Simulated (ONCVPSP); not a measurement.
**An ONCV potential for Cl, from input to tests**

Task: generate the file, and judge it by its errors in other configurations, its logarithmic derivatives, its ghosts and its cutoff.

Program: ONCVPSP 4.0.1.1 (patched build). Reference atom: PBE, scalar-relativistic, spherical and spin-unpolarised. All values are calculated.

**1. The atom and the settings**

Typed settings, in words:

- element: chlorine (Cl, Z = 17)
- type: optimised norm-conserving Vanderbilt (ONCV)
- frozen core: [Ne]
- valence charge: 7
- reference configuration: 3s1 3p6
- partial waves: 3s: rc 1.20 bohr, ncon 4, nbas 7, qcut 6.6 1/bohr, 2 projectors, debl 1.3 Ha; 3p: rc 1.20 bohr, ncon 4, nbas 7, qcut 7.5 1/bohr, local; d scattering state at 0.07 Ha: rc 1.30 bohr, ncon 3, nbas 8, qcut 6.9 1/bohr, 2 projectors, debl 2.9 Ha
- local potential: the p channel
- core correction: Teter function, fcfact 5.75, rcfact 1.3

An earlier all-electron run gives the scale for the radii.

All-electron outer shells of the reference configuration (PBE, scalar-relativistic, ld1.x):

| shell | level (eV) | outermost node (bohr) | outermost maximum (bohr) |
| --- | --- | --- | --- |
| 2s | -254.06 | 0.12 | 0.36 |
| 2p | -192.98 | – | 0.30 |
| 3s | -21.35 | 0.55 | 1.27 |
| 3p | -9.14 | 0.53 | 1.43 |

**2. The generation run**

Cl.dat reads:

```
# ATOM AND REFERENCE CONFIGURATION
# atsym  z   nc   nv     iexc    psfile
  Cl 17.00    3    2        4      upf
#
#   n    l    f
    1    0    2.00
    2    0    2.00
    2    1    6.00
    3    0    1.00
    3    1    6.00
#
# PSEUDOPOTENTIAL AND OPTIMIZATION
# lmax
    2
#
#   l,   rc,      ep,       ncon, nbas, qcut
    0    1.20    0.00    4    7    6.60
    1    1.20    0.00    4    7    7.50
    2    1.30    0.07    3    8    6.90
#
# LOCAL POTENTIAL
# lloc, lpopt,  rc(5),   dvloc0
    1    5    1.20    0.00
#
# VANDERBILT-KLEINMAN-BYLANDER PROJECTORs
# l, nproj, debl
    0    2    1.30
    1    0    1.30
    2    2    2.90
#
# MODEL CORE CHARGE
# icmod, fcfact, rcfact
    3    5.75    1.30
#
# LOG DERIVATIVE ANALYSIS
# epsh1, epsh2, depsh
   -2.00    5.00    0.02
#
# OUTPUT GRID
# rlmax, drl
    6.00    0.01
#
# TEST CONFIGURATIONS
# ncnf
    4
# nvcnf
#   n    l    f
    2
    3    0    2.00
    3    1    5.00
#
    2
    3    0    2.00
    3    1    4.00
#
    2
    3    0    2.00
    3    1    3.00
#
    2
    3    0    2.00
    3    1    1.00
#
```

Started as:

```console
$ oncvpsp.x < Cl.dat > Cl.out
```

What the program wrote to Cl.out (without the consistency checks and plot data):

```text
ONCVPSP  (Optimized Norm-Conservinng Vanderbilt PSeudopotential)
scalar-relativistic version 4.0.1.1, modified

#   n    l    f        energy (Ha)
    1    0    2.00    -1.0115939E+02
    2    0    2.00    -9.3365921E+00
    2    1    6.00    -7.0917689E+00
    3    0    1.00    -7.8450552E-01
    3    1    6.00    -3.3585091E-01

Reference configufation results
  iterations    23
  all-electron total energy (Ha)   -4.60986679D+02

Begin loop to  construct optimized pseudo wave functions
and semi-local pseudopoentials for all angular momenta

   Wellstate for l =  0  n =  4
     eigenvalue =   0.5155
     asymptotic potential =   1.0155
     half-point radius =  3.6242

Calculating optimized projector #   1

 for l=   0

    Fraction of norm inside rc  0.307083
    Optimizing pswf for qcut=   6.59 a_B^-1,  ecut=  21.69 Ha
    Residual kinetic energy error=  7.35D-05 Ha

    Energy error per electron        Cutoff
         Ha          eV             Ha
         0.01000     0.27211       11.96
         0.00100     0.02721       16.25
         0.00010     0.00272       20.75
         0.00001     0.00027       81.62

Calculating optimized projector #   2

 for l=   0

    Fraction of norm inside rc  0.090314
    Optimizing pswf for qcut=   6.59 a_B^-1,  ecut=  21.69 Ha
    Residual kinetic energy error=  7.18D-04 Ha

    Energy error per electron        Cutoff
         Ha          eV             Ha
         0.01000     0.27211       13.55
         0.00100     0.02721       20.65
         0.00010     0.00272       31.75
         0.00001     0.00027      114.00

Calculating optimized projector #   1

 for l=   1

    Fraction of norm inside rc  0.212343
    Optimizing pswf for qcut=   7.49 a_B^-1,  ecut=  28.06 Ha
    Residual kinetic energy error=  1.13D-04 Ha

    Energy error per electron        Cutoff
         Ha          eV             Ha
         0.01000     0.27211        5.29
         0.00100     0.02721        9.52
         0.00010     0.00272       31.38
         0.00001     0.00027       99.56

   Wellstate for l =  2  n =  3
     eigenvalue =   0.0700
     asymptotic potential =   0.5700
     half-point radius = 25.3040

   Wellstate for l =  2  n =  5
     eigenvalue =   2.9700
     asymptotic potential =   3.4700
     half-point radius =  3.3161

Calculating optimized projector #   1

 for l=   2

    Fraction of norm inside rc  0.003762
    Optimizing pswf for qcut=   6.89 a_B^-1,  ecut=  23.74 Ha
    Residual kinetic energy error=  2.00D-05 Ha

    Energy error per electron        Cutoff
         Ha          eV             Ha
         0.01000     0.27211        2.66
         0.00100     0.02721       10.93
         0.00010     0.00272       18.82
         0.00001     0.00027       32.84

Calculating optimized projector #   2

 for l=   2

    Fraction of norm inside rc  0.122737
    Optimizing pswf for qcut=   6.89 a_B^-1,  ecut=  23.74 Ha
    Residual kinetic energy error=  1.04D-02 Ha

    Energy error per electron        Cutoff
         Ha          eV             Ha
         0.01000     0.27211       23.83
         0.00100     0.02721       44.91
         0.00010     0.00272      122.16
         0.00001     0.00027      183.52

Construct Vanderbilt / Kleinmman-Bylander projectors

B matrix Hermiticity error, ll=   0
   1   2    7.8006E-05

  Orthonormal projector coefficients -1.5968E+01  2.6222E+00

B matrix Hermiticity error, ll=   2
   1   2   -1.4913E-05

  Orthonormal projector coefficients -7.6890E+00 -2.9348E+00

Model core correction analysis
  based on d2Exc/dn_idn_j

d2excae - all-electron derivatives

   -3.624453D-02   -2.993989D-02
   -2.994075D-02   -2.740346D-02

d2excps - pseudofunction derivatives with no core correction

   -3.823716D-02   -3.145725D-02
   -3.145861D-02   -2.844776D-02

rms 2nd derivative error    1.554622E-03

rmatch, rhocmatch    0.8296    2.9564

Teter function model core charge with specified parameters

d2excps - pseudofunction derivatives with core correction

   -3.623722D-02   -3.005875D-02
   -3.006000D-02   -2.746918D-02

rms 2nd derivative error    9.044398E-05

Pseudoatom total energy  -14.527258

Diagnostic tests using Vanderbilt-Kleinman-Bylander pseudopotentials
  1 or more projectors used as specified by nproj input data

   l    rcore       rmatch      e in        delta e   norm test  slope test

   0   1.2020897   1.2385877  -0.7845055  -0.0000058   1.0000665   0.9999505
run_diag: lschvkbbe ERROR   2   1   0  60  5.15494482E-01  4.13945034E-01
   0   1.2020897   1.2385877   0.5154945  -0.1015494   0.0670195   0.0748428

   1   1.2020897   1.2385877  -0.3358509   0.0000033   1.0000075   1.0000019

   2   1.3070993   1.3467857   0.0700000  -0.0004805   0.9999948   0.9999948
   2   1.3070993   1.3467857   2.9700000  -0.0000074   1.0001584   1.0001584

 Testing for bound ghosts
   n   l    E NL Schr. Eq   E Basis Diag.   E Cutoff

       0                       -4.475980    128.92  WARNING - GHOST(-)
   1   0       -0.784511       -0.768995    128.92

 Testing for highly-localized positive-energy ghosts
       l    <radius>/rc     E Basis Diag.   E Cutoff

Test configuration 0

   n   l     f        eae           eps        diff
   1   0  2.0000 -101.15939060
   2   0  2.0000   -9.33659213
   2   1  6.0000   -7.09176892
   3   0  1.0000   -0.78450552   -0.78451136   -5.84D-06
   3   1  6.0000   -0.33585091   -0.33584764    3.27D-06

    Total energies and differences
      AE_ref= -4.60986679D+02  AE_tst= -4.60986679D+02  dif=  0.00D+00
      PS_ref= -1.45272578D+01  PS_tst= -1.45272578D+01  dif=  1.78D-15
      PSP excitation error= -1.78D-15

Test configuration 1

   n   l     f        eae           eps        diff
   1   0  2.0000 -101.10868280
   2   0  2.0000   -9.28644538
   2   1  6.0000   -7.04225176
   3   0  2.0000   -0.76041725   -0.76049059   -7.33D-05
   3   1  5.0000   -0.31586689   -0.31589974   -3.28D-05

    Total energies and differences
      AE_ref= -4.60986679D+02  AE_tst= -4.61433302D+02  dif= -4.47D-01
      PS_ref= -1.45272578D+01  PS_tst= -1.49739192D+01  dif= -4.47D-01
      PSP excitation error=  3.78D-05

Test configuration 2

   n   l     f        eae           eps        diff
   1   0  2.0000 -101.58997250
   2   0  2.0000   -9.75782389
   2   1  6.0000   -7.51474620
   3   0  2.0000   -1.17943899   -1.17916902    2.70D-04
   3   1  4.0000   -0.71388463   -0.71360505    2.80D-04

    Total energies and differences
      AE_ref= -4.60986679D+02  AE_tst= -4.60923400D+02  dif=  6.33D-02
      PS_ref= -1.45272578D+01  PS_tst= -1.44640651D+01  dif=  6.32D-02
      PSP excitation error=  8.66D-05

Test configuration 3

   n   l     f        eae           eps        diff
   1   0  2.0000 -102.16287788
   2   0  2.0000  -10.31132582
   2   1  6.0000   -8.07035097
   3   0  2.0000   -1.65066312   -1.64958485    1.08D-03
   3   1  3.0000   -1.16439521   -1.16336072    1.03D-03

    Total energies and differences
      AE_ref= -4.60986679D+02  AE_tst= -4.59988241D+02  dif=  9.98D-01
      PS_ref= -1.45272578D+01  PS_tst= -1.35294494D+01  dif=  9.98D-01
      PSP excitation error=  6.30D-04

Test configuration 4

   n   l     f        eae           eps        diff
   1   0  2.0000 -103.55345251
   2   0  2.0000  -11.62888412
   2   1  6.0000   -9.39564964
   3   0  2.0000   -2.71129017   -2.70654749    4.74D-03
   3   1  1.0000   -2.18760453   -2.18337922    4.23D-03

    Total energies and differences
      AE_ref= -4.60986679D+02  AE_tst= -4.56660580D+02  dif=  4.33D+00
      PS_ref= -1.45272578D+01  PS_tst= -1.02064342D+01  dif=  4.32D+00
      PSP excitation error=  5.28D-03
```

Wall time 4 s (1 thread of Neoverse-N1, shared host).

All-electron and pseudo partial waves u(r) = r·R(r), from the program's wave files:

```csv
r (bohr),3s AE,3s PS
0.065,0.2114,0.0108
0.130,-0.0413,0.0244
0.195,-0.2886,0.0434
0.260,-0.4187,0.0701
0.325,-0.4323,0.1063
0.390,-0.3605,0.1528
0.455,-0.2356,0.2094
0.520,-0.0839,0.2748
0.585,0.0757,0.3469
0.650,0.2304,0.4229
0.715,0.3725,0.5001
0.780,0.4977,0.5758
0.845,0.6044,0.6476
0.910,0.6924,0.7132
0.975,0.7625,0.7705
1.040,0.8155,0.8176
1.105,0.8530,0.8533
1.170,0.8768,0.8768
1.235,0.8886,0.8885
1.300,0.8902,0.8901
1.365,0.8831,0.8831
1.430,0.8691,0.8690
1.495,0.8493,0.8492
1.560,0.8251,0.8250
1.625,0.7975,0.7974
1.690,0.7674,0.7673
```

Densities times 4π (e/bohr³); a dash where the program caps the true core:

```
r (bohr)  pseudo valence  true core  model core
   0.065         0.05534          –        16.8
   0.195          0.2826          –       15.33
   0.325          0.7015          –       12.72
   0.455           1.282          –       9.586
   0.585           1.946          –       6.515
   0.715            2.54      8.001        3.96
   0.845           2.941      2.585       2.124
   0.975           3.121     0.8322      0.9854
   1.105           3.068     0.2686      0.3833
   1.235            2.79    0.08676      0.1177
   1.365           2.385     0.0281     0.02517
   1.495           1.957   0.009162    0.002569
   1.625           1.562      0.003   7.879e-06
```

**3. Transferability, from the output's test configurations**

Excitation and ionisation energies from 3s1 3p6, with the error of the potential.

| valence configuration | charge | ΔE all-electron (eV) | error AE − PS (meV) |
| --- | --- | --- | --- |
| 3s2 3p5 | 0 | -12.153 | +1.0 |
| 3s2 3p4 | +1 | 1.722 | +2.4 |
| 3s2 3p3 | +2 | 27.169 | +17 |
| 3s2 3p1 | +4 | 117.719 | +144 |

**4. Does it scatter like the atom?**

Taken from the files of the generation run. The phase is arctan(r·R′/R) of the radial function R, unwrapped, with energies in Ha. A pole is an energy at which the radial function vanishes at the test radius. The pseudo phase is shifted by a multiple of π to meet the all-electron one at the reference energy. Levels narrower than the energy grid can be missing from the poles. The last column is the largest difference on the grid between −0.5 and +0.5 Ha.

```tsv
channel	radius (bohr)	reference (Ha)	poles AE	poles PS	window around the reference with phases within 0.05 rad (Ha)	largest difference near zero (rad)
s	1.22	-0.78	4.64	4.70	the whole range	0.000
p	1.22	-0.34	4.96	4.37	the whole range	0.004
d	1.32	0.07	3.50	3.50	the whole range	0.001
```

Phases (rad) along the scan:

```csv
E (Ha),p AE,p PS,s AE,s PS
-1.98,0.663,0.645,0.217,0.219
-1.62,0.489,0.475,-0.059,-0.058
-1.26,0.262,0.252,-0.347,-0.346
-0.90,-0.017,-0.021,-0.604,-0.604
-0.54,-0.314,-0.315,-0.811,-0.811
-0.18,-0.585,-0.585,-0.968,-0.968
0.18,-0.803,-0.805,-1.087,-1.087
0.54,-0.967,-0.973,-1.178,-1.178
0.90,-1.091,-1.099,-1.249,-1.249
1.26,-1.185,-1.196,-1.306,-1.306
1.62,-1.258,-1.272,-1.353,-1.353
1.98,-1.317,-1.333,-1.393,-1.392
2.34,-1.365,-1.383,-1.426,-1.426
2.70,-1.405,-1.426,-1.455,-1.455
3.06,-1.440,-1.463,-1.481,-1.480
3.42,-1.470,-1.496,-1.504,-1.503
3.78,-1.497,-1.526,-1.526,-1.524
4.14,-1.521,-1.554,-1.545,-1.543
4.50,-1.544,-1.581,-1.564,-1.561
4.86,-1.565,-1.607,-1.581,-1.578
```

**5. Plane-wave cutoff and ghosts**

Read off the output, the cutoffs (Ha) at which the residual kinetic energy of the hardest occupied pseudo-wave falls to 1 and 0.1 mHa per electron: 16 Ha and 31 Ha.

The program's own ghost test: GHOST(-) flagged for s at -121.8 eV; no localised positive-energy state flagged.

Cutoff (Ha) at which the first wave of each channel reaches a given error (Ha per electron):

```csv
error,s,p,d
1.0e-02,12.0,5.3,2.7
3.2e-03,14.3,6.6,6.5
1.0e-03,16.3,9.5,10.9
3.2e-04,18.4,15.9,15.1
1.0e-04,20.7,31.4,18.8
3.2e-05,64.4,87.1,22.2
1.0e-05,81.6,99.6,32.8
```

**6. What came out**

```
                                                quantity                  value
  cutoffs for 1 and 0.1 mHa per electron, occupied waves        16 Ha and 31 Ha
                                            bound ghosts        s at -121.80 eV
                                          GHOST(+) flags     none at low energy
                            largest test error (AE − PS)  +144 meV, for 3s2 3p1
largest phase difference near zero energy, channels read              0.004 rad
 rms error of d²Exc/dn², without and with the model core      1.55 and 0.09 mHa
```

What this shows: A bound ghost (s) makes it unfit for use: electrons can fall into a state that the atom doesn't have. The worst unpolarised test, 3s2 3p1, is off by 144 meV on 117.7 eV; by total energies transferability rates as fair for so large an energy. That test lies far up in energy; among those under 40 eV, nearer to bonding, the largest error is 17 meV. The potential is soft on the atom at that tolerance: the looser tolerance needs 16 Ha. At the looser tolerance the 3s wave is the slowest; 3p needs 10 Ha. Near zero energy the phases of the channels with partial waves agree within 0.004 rad.
